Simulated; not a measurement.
# doublet SnTe− at 5 levels

Wanted: a comparison of 5 runs (U-wB97M-V/STO-3G, UBHLYP/STO-3G, UBLYP/STO-3G, UCCSD(T)/STO-3G, FCI/STO-3G) of doublet SnTe−. 

Program for the calculation: unnamed code.

45 further runs of the same task are left out: 16 that didn't finish, 29 set aside as unsound or not needed.

### Step 1. The molecule

SnTe−: 2 atoms, total charge -1, spin state doublet. As SMILES of the parent species, `[Sn][Te]`. The shape is that of a PBE0-D4/def2-TZVP optimisation. That shape belongs to the parent species and isn't relaxed for this state.

Bond lengths: Sn1–Te2 2.518 Å.

### Step 2. A single-point energy at U-wB97M-V/STO-3G (run 1)

File in.yaml:

```yaml
basis:
  gaussian:
    orbitals: STO-3G
crystal:
  periodic: [false, false, false]
  atoms:
    - {symbol: Sn, position_ang: [0.000000, 0.000000, 0.009440]}
    - {symbol: Te, position_ang: [-0.000000, -0.000000, 2.527330]}
total_charge: -1
magnetization:
  spin_polarized: true
  initial_magnetization: 1
hamiltonian:
  xc: {name: wB97M-V}
accuracy: high
```

Launch:

```
dft run in.yaml --threads 1 --pin off --max-ram 3480MiB --events-out events.jsonl --progress --plain --runs-dir runs
```

Log:

```text
Warning: RAYON_NUM_THREADS=1 ignored (pool sized by the plan → 1); use --threads N
Functional definition: wB97M-V
  name "wB97M-V"
  parameter omega = 0.3/bohr
  parameter cx = 0.15
  parameter cx01 = 1.007
  parameter cx10 = 0.259
  parameter css00 = 0.443
  parameter css04 = -1.437
  parameter css10 = -4.535
  parameter css20 = -3.390
  parameter css43 = 4.278
  parameter cos00 = 1.000
  parameter cos10 = 1.358
  parameter cos20 = 2.924
  parameter cos21 = -8.812
  parameter cos60 = -1.390
  parameter cos61 = 9.142
  parameter b = 6.0
  parameter c = 0.01
  gx(w, u) = 1 - cx + cx01*u + cx10*w
  gss(w, u) = css00 + css04*u^4 + css10*w + css20*w^2 + css43*w^4*u^3
  gos(w, u) = cos00 + cos10*w + (cos20 + cos21*u)*w^2 + (cos60 + cos61*u)*w^6
  exchange = spin_sum(e_x_unif_sr(omega)*gx(b97_w, b97_u_x)) + cx*exact_x_sr(omega) + exact_x_lr(omega)
  correlation = spin_sum(e_c_pw_mod_same_spin*gss(b97_w, b97_u_same))
      + integral(e_c_pw_mod_opposite_spin*gos(b97_w_opposite, b97_u_opposite)) + vv10(b, c)
827 factors; integrals over basis functions are off by at most 4.7e-9 eV
137 factors; integrals over basis functions are off by at most 1.2e-9 eV
mean field evaluation 1: about -340541.4207 eV, gradient 6.1e0 eV
mean field evaluation 2: about -340541.9075 eV, gradient 3.9e0 eV
mean field evaluation 4: about -340542.0972 eV, gradient 3.3e-1 eV
mean field evaluation 8: about -340542.1089 eV, gradient 1.7e-2 eV
mean field evaluation 16: about -340542.1089 eV, gradient 7.1e-6 eV
mean field -340542.10887402 eV, -12514.6916733883 hartree, gradient 1.8e-8 eV, S^2 0.752573; 0 other end points of the search recorded, 0 dependent functions left out
reference -340542.10887633 eV, -12514.6916734731 hartree; 52, 51 occupied and 2, 3 virtual orbitals, 827 factors
Total energy: -340542.10887633 eV, -12514.6916734731 hartree
```

Wall time 29 s (1 thread of AMD EPYC 9R14 (Zen 4), shared host); peak memory 0.73 GiB.

### Step 3. The energy at UBHLYP/STO-3G (run 2)

File job.yaml:

```yaml
crystal:
  periodic: [false, false, false]
  atoms:
    - {symbol: Sn, position_ang: [0.000000, 0.000000, 0.009440]}
    - {symbol: Te, position_ang: [-0.000000, -0.000000, 2.527330]}
basis:
  gaussian: {orbitals: STO-3G}
total_charge: -1
magnetization: {spin_polarized: true, initial_magnetization: 1}
hamiltonian: {xc: {name: BHLYP}}
accuracy: high
```

Launch:

```
dft run job.yaml --threads 1 --pin off --max-ram 3480MiB --events-out events.jsonl --progress --plain --runs-dir runs
```

Log:

```text
Warning: RAYON_NUM_THREADS=1 ignored (pool sized by the plan → 1); use --threads N
Functional definition: BHLYP
  name "BHLYP"
  parameter a = 0.5
  exchange = (1 - a)*b88_x + a*exact_x
  correlation = lyp_c
827 factors; integrals over basis functions are off by at most 4.7e-9 eV
mean field evaluation 1: about -340545.8403 eV, gradient 5.3e0 eV
mean field evaluation 2: about -340545.8171 eV, gradient 6.4e0 eV
mean field evaluation 4: about -340546.3449 eV, gradient 2.5e-1 eV
mean field evaluation 8: about -340546.3721 eV, gradient 1.6e-2 eV
mean field evaluation 16: about -340546.3721 eV, gradient 3.9e-7 eV
mean field -340546.37209335 eV, -12514.8483438091 hartree, gradient 4.6e-8 eV, S^2 0.754599; 0 other end points of the search recorded, 0 dependent functions left out
reference -340546.37211243 eV, -12514.8483445101 hartree; 52, 51 occupied and 2, 3 virtual orbitals, 827 factors
Total energy: -340546.37211243 eV, -12514.8483445101 hartree
```

It took 4.5 s on 1 thread of AMD EPYC 9R14 (Zen 4), shared host; peak memory 0.29 GiB.

Runs 3 to 4 aren't shown in full; the table further down has their settings and results.

### Step 4. A single-point energy at FCI/STO-3G (run 5)

File job.yaml:

```yaml
basis:
  gaussian:
    orbitals: STO-3G
crystal:
  periodic: [false, false, false]
  atoms:
    - {symbol: Sn, position_ang: [0.000000, 0.000000, 0.009440]}
    - {symbol: Te, position_ang: [-0.000000, -0.000000, 2.527330]}
total_charge: -1
accuracy: high
magnetization:
  spin_polarized: true
  initial_magnetization: 1
correlation:
  method: fci
  frozen_orbitals: {Sn: 18, Te: 18}
```

Launch:

```
dft run job.yaml --threads 1 --pin off --max-ram 3480MiB --events-out events.jsonl --progress --plain --runs-dir runs
```

Log:

```text
Warning: RAYON_NUM_THREADS=1 ignored (pool sized by the plan → 1); use --threads N
Functional definition: HF
  name "HF"
  exchange = exact_x
  correlation = 0
827 factors; integrals over basis functions are off by at most 4.7e-9 eV
mean field evaluation 1: about -340422.7540 eV, gradient 5.4e0 eV
mean field evaluation 2: about -340422.8037 eV, gradient 5.4e0 eV
mean field evaluation 4: about -340423.3076 eV, gradient 4.8e-1 eV
mean field evaluation 8: about -340423.3246 eV, gradient 5.9e-3 eV
mean field evaluation 16: about -340420.4428 eV, gradient 1.4e0 eV
mean field evaluation 32: about -340415.6573 eV, gradient 1.5e1 eV
mean field evaluation 64: about -340423.3220 eV, gradient 2.3e-1 eV
mean field -340423.32461727 eV, -12510.3264324675 hartree, gradient 3.0e-8 eV, S^2 0.768822; 10 other end points of the search recorded, 0 dependent functions left out
determinant -340423.32461727 eV, -12510.3264324675 hartree, with singles and doubles -340424.28958666 eV, -12510.3618944386 hartree
determinant -340420.50545175 eV, -12510.2228300457 hartree, with singles and doubles -340422.17356846 eV, -12510.2841322042 hartree
36 core orbitals not correlated: weight in the atoms' cores, before any rotation towards them, 1.000 or more for the frozen orbitals, at most 0.000 for the correlated occupied ones
reference -340423.29309194 eV, -12510.3252739333 hartree; 16, 15 occupied and 2, 3 virtual orbitals, 827 factors
state -340424.37090442 eV, -12510.3648828114 hartree
Total energy: -340424.37090442 eV, -12510.3648828114 hartree
```

Run time: 6.9 s. Hardware: 1 thread of AMD EPYC 9R14 (Zen 4), shared host; peak memory 0.26 GiB.

### Step 5. All runs side by side

```tsv
run	level	frozen core orbitals	energy (Eh)	⟨S²⟩	wall time
1	U-wB97M-V/STO-3G	–	-12514.691673	0.753	29 s
2	UBHLYP/STO-3G	–	-12514.848345	0.755	4.5 s
3	UBLYP/STO-3G	–	-12514.182303	0.752	5.7 s
4	UCCSD(T)/STO-3G	36	-12510.364284	0.769	6.6 s
5	FCI/STO-3G	36	-12510.364883	–	6.9 s
```

### Step 6. Summary of results

```
                                           quantity            value
                                run 5: total energy  -12510.36488 Eh
run 5: correlation energy (36 core orbitals frozen)        -39.6 mEh
```

In words: Against full CI in this basis: UCCSD(T) +0.6 mEh. Totals of different functionals can't be ranked against each other. In runs 1, 2, 3, 4, 5 the basis is minimal, so the values are rough. In runs 1, 2, 3, 4, 5 relativity is left out where basis or elements ask for it. All runs together took 53 s, the longest 29 s.
